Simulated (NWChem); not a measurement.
**C7H8OSi (SMILES C1=C[C@H]2C=C[Si@H](C=C2)O1) at B3LYP/MIDI!**

Aim: the energy change on altering one bond length of C7H8OSi at B3LYP/MIDI!, from 2 runs. 

The results are computed with NWChem 7.3.0.

2 further runs of the same task are left out: 1 that didn't finish, 1 set aside as unsound or not needed.

### Step 1. The molecule

C7H8OSi has 17 atoms, charge 0, and is taken as a singlet. As SMILES, `C1=C[C@H]2C=C[Si@H](C=C2)O1`. The coordinates come from a GFN2-xTB relaxation.

Some bond lengths: C1–C2 1.327 Å, C2–C3 1.520 Å, C3–C4 1.510 Å, C4–C5 1.328 Å, C5–Si6 1.881 Å, Si6–C7 1.881 Å, C3–C8 1.510 Å, C7–C8 1.328 Å, C1–O9 1.347 Å, Si6–O9 1.655 Å, C1–H10 1.085 Å, C2–H11 1.079 Å, C3–H12 1.093 Å, C4–H13 1.084 Å, C5–H14 1.080 Å, Si6–H15 1.447 Å. Some angles: C1–C2–C3 126.8°, C2–C1–O9 127.9°, C2–C3–C4 108.9°, C2–C3–C8 108.9°, C4–C3–C8 113.4°, C3–C4–C5 122.1°, C4–C5–Si6 113.5°, C5–Si6–C7 99.1°, C5–Si6–O9 105.1°, C7–Si6–O9 105.1°.

### Step 2. Energy and one-electron properties at B3LYP/MIDI!

c7h8osi.nw reads:

```
start c7h8osi
title "C7H8OSi B3LYP"
memory 2900 mb

geometry noautosym nocenter
zmatrix
  C
  C 1 r2
  C 2 r3 1 a3
  C 3 r4 2 a4 1 d4
  C 4 r5 3 a5 2 d5
  Si 5 r6 4 a6 3 d6
  C 6 r7 5 a7 4 d7
  C 7 r8 6 a8 5 d8
  O 1 r9 2 a9 3 d9
  H 1 r10 2 a10 3 d10
  H 2 r11 1 a11 10 d11
  H 3 r12 4 a12 5 d12
  H 4 r13 5 a13 6 d13
  H 5 r14 4 a14 13 d14
  H 6 r15 9 a15 1 d15
  H 7 r16 8 a16 3 d16
  H 8 r17 7 a17 16 d17
variables
  r2 1.327403
  r3 1.520335
  a3 126.79436
  r4 1.510288
  a4 108.86466
  d4 -62.05503
  r5 1.327947
  a5 122.07367
  d5 74.29426
  r6 1.880731
  a6 113.53347
  d6 -2.88417
  r7 1.880731
  a7 99.11649
  d7 43.55188
  r8 1.327947
  a8 113.53347
  d8 -43.55188
  r9 1.347441
  a9 127.91098
  d9 0.0
  r10 1.084987
  a10 120.38504
  d10 180.0
  r11 1.079135
  a11 117.14516
  d11 0.0
  r12 1.093493
  a12 108.88361
  d12 -168.46928
  r13 1.083768
  a13 122.21198
  d13 175.78852
  r14 1.079513
  a14 120.37433
  d14 -0.85986
  r15 1.446824
  a15 101.07366
  d15 180.0
  r16 1.079513
  a16 120.37433
  d16 179.53256
  r17 1.083768
  a17 122.21198
  d17 0.85986
end
end

basis spherical
C library "midi!"
Si library "midi!"
O library "midi!"
H library "midi!"
end

dft
xc b3lyp
grid medium
direct
mulliken
end

property
dipole
efieldgrad
moldenfile
molden_norm janpa
end

task dft property
```

Launch:

```console
$ nwchem c7h8osi.nw > c7h8osi.out
```

Log:

```text
Northwest Computational Chemistry Package (NWChem) 7.3.0
             --------------------------------------------------------

           Job information
           ---------------

    nwchem branch   = 7.3.0
    use scalapack   = T
    input           = c7h8osi.nw
    prefix          = c7h8osi.
    data base       = ./c7h8osi.db
    status          = startup
    nproc           =        1

           Memory information
           ------------------

    heap     =     95027198 doubles =      725.0 Mbytes
    stack    =     95027195 doubles =      725.0 Mbytes
    global   =    190054400 doubles =     1450.0 Mbytes (distinct from heap & stack)
    total    =    380108793 doubles =     2900.0 Mbytes
    verify   = yes
    hardfail = no

           Directory information
           ---------------------

  0 permanent = .
  0 scratch   = .

                                NWChem Input Module
                                -------------------

                                   C7H8OSi B3LYP
                                   -------------

 Scaling coordinates for geometry "geometry" by  1.889725989
 (inverse scale =  0.529177249)

                             Geometry "geometry" -> ""
                             -------------------------

 Output coordinates in angstroms (scale by  1.889725989 to convert to a.u.)

  No.       Tag          Charge          X              Y              Z
 ---- ---------------- ---------- -------------- -------------- --------------
    1 C                    6.0000     0.00000000     0.00000000     0.00000000
    2 C                    6.0000     0.00000000     0.00000000     1.32740300
    3 C                    6.0000     1.21746957     0.00000000     2.23799970
[... 13 lines of this table left out ...]
   17 H                    1.0000     1.91850934     2.02891989     2.75500014

      Atomic Mass
      -----------

      C                 12.000000
      Si                27.976930
      O                 15.994910
      H                  1.007825

 Effective nuclear repulsion energy (a.u.)     520.8927793995

            Nuclear Dipole moment (a.u.)
            ----------------------------
        X                 Y               Z
 ---------------- ---------------- ----------------
   231.5895554845     0.0000228142   104.3105197914

                                Z-matrix (user)
                                --------

 Units are Angstrom for bonds and degrees for angles

      Type          Name      I     J     K     L     M      Value
      ----------- --------  ----- ----- ----- ----- ----- ----------
    1 Stretch      r2          2     1                       1.32740
    2 Stretch      r3          3     2                       1.52034
    3 Bend         a3          3     2     1               126.79436
    4 Stretch      r4          4     3                       1.51029
    5 Bend         a4          4     3     2               108.86466
    6 Torsion      d4          4     3     2     1         -62.05503
    7 Stretch      r5          5     4                       1.32795
    8 Bend         a5          5     4     3               122.07367
    9 Torsion      d5          5     4     3     2          74.29426
   10 Stretch      r6          6     5                       1.88073
   11 Bend         a6          6     5     4               113.53347
   12 Torsion      d6          6     5     4     3          -2.88417
   13 Stretch      r7          7     6                       1.88073
   14 Bend         a7          7     6     5                99.11649
   15 Torsion      d7          7     6     5     4          43.55188
   16 Stretch      r8          8     7                       1.32795
   17 Bend         a8          8     7     6               113.53347
   18 Torsion      d8          8     7     6     5         -43.55188
   19 Stretch      r9          9     1                       1.34744
   20 Bend         a9          9     1     2               127.91098
   21 Torsion      d9          9     1     2     3           0.00000
   22 Stretch      r10        10     1                       1.08499
   23 Bend         a10        10     1     2               120.38504
   24 Torsion      d10        10     1     2     3         180.00000
   25 Stretch      r11        11     2                       1.07914
   26 Bend         a11        11     2     1               117.14516
   27 Torsion      d11        11     2     1    10           0.00000
   28 Stretch      r12        12     3                       1.09349
   29 Bend         a12        12     3     4               108.88361
   30 Torsion      d12        12     3     4     5        -168.46928
   31 Stretch      r13        13     4                       1.08377
   32 Bend         a13        13     4     5               122.21198
   33 Torsion      d13        13     4     5     6         175.78852
   34 Stretch      r14        14     5                       1.07951
   35 Bend         a14        14     5     4               120.37433
   36 Torsion      d14        14     5     4    13          -0.85986
   37 Stretch      r15        15     6                       1.44682
   38 Bend         a15        15     6     9               101.07366
   39 Torsion      d15        15     6     9     1         180.00000
   40 Stretch      r16        16     7                       1.07951
   41 Bend         a16        16     7     8               120.37433
   42 Torsion      d16        16     7     8     3         179.53256
   43 Stretch      r17        17     8                       1.08377
   44 Bend         a17        17     8     7               122.21198
   45 Torsion      d17        17     8     7    16           0.85986
[... 84 lines left out ...]
  convergence criterion.
[... 17 lines left out ...]
  convergence criterion.
[... 16 lines left out ...]
          Convergence on energy requested:  1.00D-07
          Convergence on density requested:  1.00D-05
          Convergence on gradient requested:  5.00D-04
[... 23 lines left out ...]
          Spatial weights used:  Erf1
[... 1 line left out ...]
          Convergence Information
[... 1 line left out ...]
          Convergence aids based upon iterative change in
          total energy or number of iterations.
[... 26 lines left out ...]
 Total energy =    -633.730581
 1-e energy   =   -1893.704804
 2-e energy   =     739.081444
[... 29 lines left out ...]
   convergence    iter        energy       DeltaE   RMS-Dens  Diis-err    time
[... 31 lines left out ...]
         Total DFT energy =     -632.754349728069
      One electron energy =    -1900.408660961827
           Coulomb energy =      817.069591166295
    Exchange-Corr. energy =      -70.308059332079
 Nuclear repulsion energy =      520.892779399542
[... 5 lines left out ...]
                       DFT Final Molecular Orbital Analysis
[... 840 lines left out ...]
          Dipole Moment
[... 5 lines left out ...]
   Dipole moment        0.4155013615 A.U.
[... 3 lines left out ...]
   -EFC- dipole         0.0000000000 A.U.
   Total dipole         0.4155013615 A.U.
[... 1 line left out ...]
   Dipole moment        1.0561071008 Debye(s)
[... 3 lines left out ...]
   -EFC- dipole         0.0000000000 DEBYE(S)
   Total dipole         1.0561071008 DEBYE(S)
[... 205 lines left out ...]
        0.866808       0.000000      -0.498642
        0.000000       1.000000       0.000000
        0.498642      -0.000000       0.866808

 ------------------------------------------------------------
   Atom      X         Y         Z
 ------------------------------------------------------------
   11 H   -1.81465  -0.00000   3.43884
 ------------------------------------------------------------

 Electric field gradient in molecular frame (a.u.)
         XX             YY             ZZ             XY             XZ             YZ
 ------------------------------------------------------------------------------------------
       -0.221491       0.176867       0.044624      -0.000000       0.189649       0.000000

 Principal components (a.u.) and orientation
 of principal axis w.r.t. absolute frame                      Asymmetry parameter eta
 --------------------------------------------------------------------------------------
       -0.320104       0.176867       0.143237                       0.105061

        0.887226      -0.000000       0.461335
        0.000000       1.000000       0.000000
       -0.461335      -0.000000       0.887226

 ------------------------------------------------------------
   Atom      X         Y         Z
 ------------------------------------------------------------
   12 H    1.62695   0.00000   6.18269
 ------------------------------------------------------------

 Electric field gradient in molecular frame (a.u.)
         XX             YY             ZZ             XY             XZ             YZ
 ------------------------------------------------------------------------------------------
        0.099989       0.143214      -0.243202       0.000000       0.134599      -0.000000

 Principal components (a.u.) and orientation
 of principal axis w.r.t. absolute frame                      Asymmetry parameter eta
 --------------------------------------------------------------------------------------
       -0.289694       0.146480       0.143214                       0.011275

       -0.326479       0.945204      -0.000003
        0.000000       0.000003       1.000000
        0.945204       0.326479      -0.000001

 ------------------------------------------------------------
   Atom      X         Y         Z
 ------------------------------------------------------------
   13 H    3.62546  -3.83410   5.20620
 ------------------------------------------------------------

 Electric field gradient in molecular frame (a.u.)
         XX             YY             ZZ             XY             XZ             YZ
 ------------------------------------------------------------------------------------------
        0.153868      -0.079106      -0.074762      -0.021753       0.033513       0.231449

 Principal components (a.u.) and orientation
 of principal axis w.r.t. absolute frame                      Asymmetry parameter eta
 --------------------------------------------------------------------------------------
       -0.311668       0.164403       0.147265                       0.054987

        0.083593       0.756589      -0.648525
        0.706857       0.413709       0.573758
       -0.702400       0.506377       0.500217

 ------------------------------------------------------------
   Atom      X         Y         Z
 ------------------------------------------------------------
   14 H    6.23417  -4.43777   1.42555
 ------------------------------------------------------------

 Electric field gradient in molecular frame (a.u.)
         XX             YY             ZZ             XY             XZ             YZ
 ------------------------------------------------------------------------------------------
        0.037635      -0.185451       0.147816       0.211523       0.039670      -0.057151

 Principal components (a.u.) and orientation
 of principal axis w.r.t. absolute frame                      Asymmetry parameter eta
 --------------------------------------------------------------------------------------
       -0.323272       0.167316       0.155956                       0.035140

       -0.512120       0.805155      -0.299097
        0.846446       0.413982      -0.334884
        0.145813       0.424670       0.893529

 ------------------------------------------------------------
   Atom      X         Y         Z
 ------------------------------------------------------------
   15 H    6.31757   0.00000  -2.97042
 ------------------------------------------------------------

 Electric field gradient in molecular frame (a.u.)
         XX             YY             ZZ             XY             XZ             YZ
 ------------------------------------------------------------------------------------------
        0.018822       0.087187      -0.106009       0.000000       0.114538      -0.000000

 Principal components (a.u.) and orientation
 of principal axis w.r.t. absolute frame                      Asymmetry parameter eta
 --------------------------------------------------------------------------------------
       -0.174034       0.087187       0.086846                       0.001962

       -0.510637       0.000003       0.859796
        0.000000       1.000000      -0.000003
        0.859796       0.000002       0.510637

 ------------------------------------------------------------
   Atom      X         Y         Z
 ------------------------------------------------------------
   16 H    6.23417   4.43778   1.42555
 ------------------------------------------------------------

 Electric field gradient in molecular frame (a.u.)
         XX             YY             ZZ             XY             XZ             YZ
 ------------------------------------------------------------------------------------------
        0.037635      -0.185451       0.147816      -0.211523       0.039670       0.057151

 Principal components (a.u.) and orientation
 of principal axis w.r.t. absolute frame                      Asymmetry parameter eta
 --------------------------------------------------------------------------------------
       -0.323272       0.167316       0.155956                       0.035140

        0.512120       0.805155      -0.299097
        0.846446      -0.413982       0.334885
       -0.145813       0.424671       0.893529

 ------------------------------------------------------------
   Atom      X         Y         Z
 ------------------------------------------------------------
   17 H    3.62546   3.83410   5.20620
 ------------------------------------------------------------

 Electric field gradient in molecular frame (a.u.)
         XX             YY             ZZ             XY             XZ             YZ
 ------------------------------------------------------------------------------------------
        0.153868      -0.079106      -0.074762       0.021753       0.033512      -0.231449

 Principal components (a.u.) and orientation
 of principal axis w.r.t. absolute frame                      Asymmetry parameter eta
 --------------------------------------------------------------------------------------
       -0.311668       0.164403       0.147265                       0.054987

       -0.083593       0.756590      -0.648525
        0.706857      -0.413709      -0.573758
        0.702400       0.506377       0.500217

 MOLDEN output will be written to the file ./c7h8osi.molden
  do_norm_janpa  T
  do_norm_nwchem  F
  molden scftype: RHF                  spinref:                     1

 Task  times  cpu:       46.9s     wall:       46.9s
 Total times  cpu:       46.9s     wall:       46.9s
```

Run time: 47 s. Hardware: 1 thread of Intel Xeon Platinum 8488C (Sapphire Rapids), shared host; peak memory 0.13 GiB.

Atomic charges (e):

| atom | Mulliken | Löwdin |
| --- | --- | --- |
| C1 | +0.240 | +0.130 |
| C2 | -0.170 | -0.180 |
| C3 | -0.440 | -0.110 |
| C4 | -0.080 | -0.060 |
| C5 | -0.400 | -0.270 |
| Si6 | +0.910 | +0.470 |
| C7 | -0.400 | -0.270 |
| C8 | -0.080 | -0.060 |
| O9 | -0.630 | -0.280 |
| H10 | +0.150 | +0.090 |
| H11 | +0.150 | +0.100 |
| H12 | +0.180 | +0.100 |
| H13 | +0.160 | +0.100 |
| H14 | +0.160 | +0.100 |
| H15 | -0.090 | -0.050 |
| H16 | +0.160 | +0.100 |
| H17 | +0.160 | +0.100 |

(Continued in part 2 of 2.)
